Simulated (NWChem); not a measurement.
C3H4F2; SMILES CC=C(F)F

Program: NWChem. The geometry was optimised at B3LYP/6-31G* (spherical d).

**Question.** Among these, which level gives the highest value of “orbital gap (eV)”?
A. PBE0/def2-SVP
B. BLYP/def2-SVP
C. CAM-B3LYP/def2-SVP
D. PW6B95/def2-SVP

**Answer.** C, CAM-B3LYP/def2-SVP. Values: BLYP/def2-SVP 5.72; PBE0/def2-SVP 8.12; PW6B95/def2-SVP 8.28; CAM-B3LYP/def2-SVP 10.68
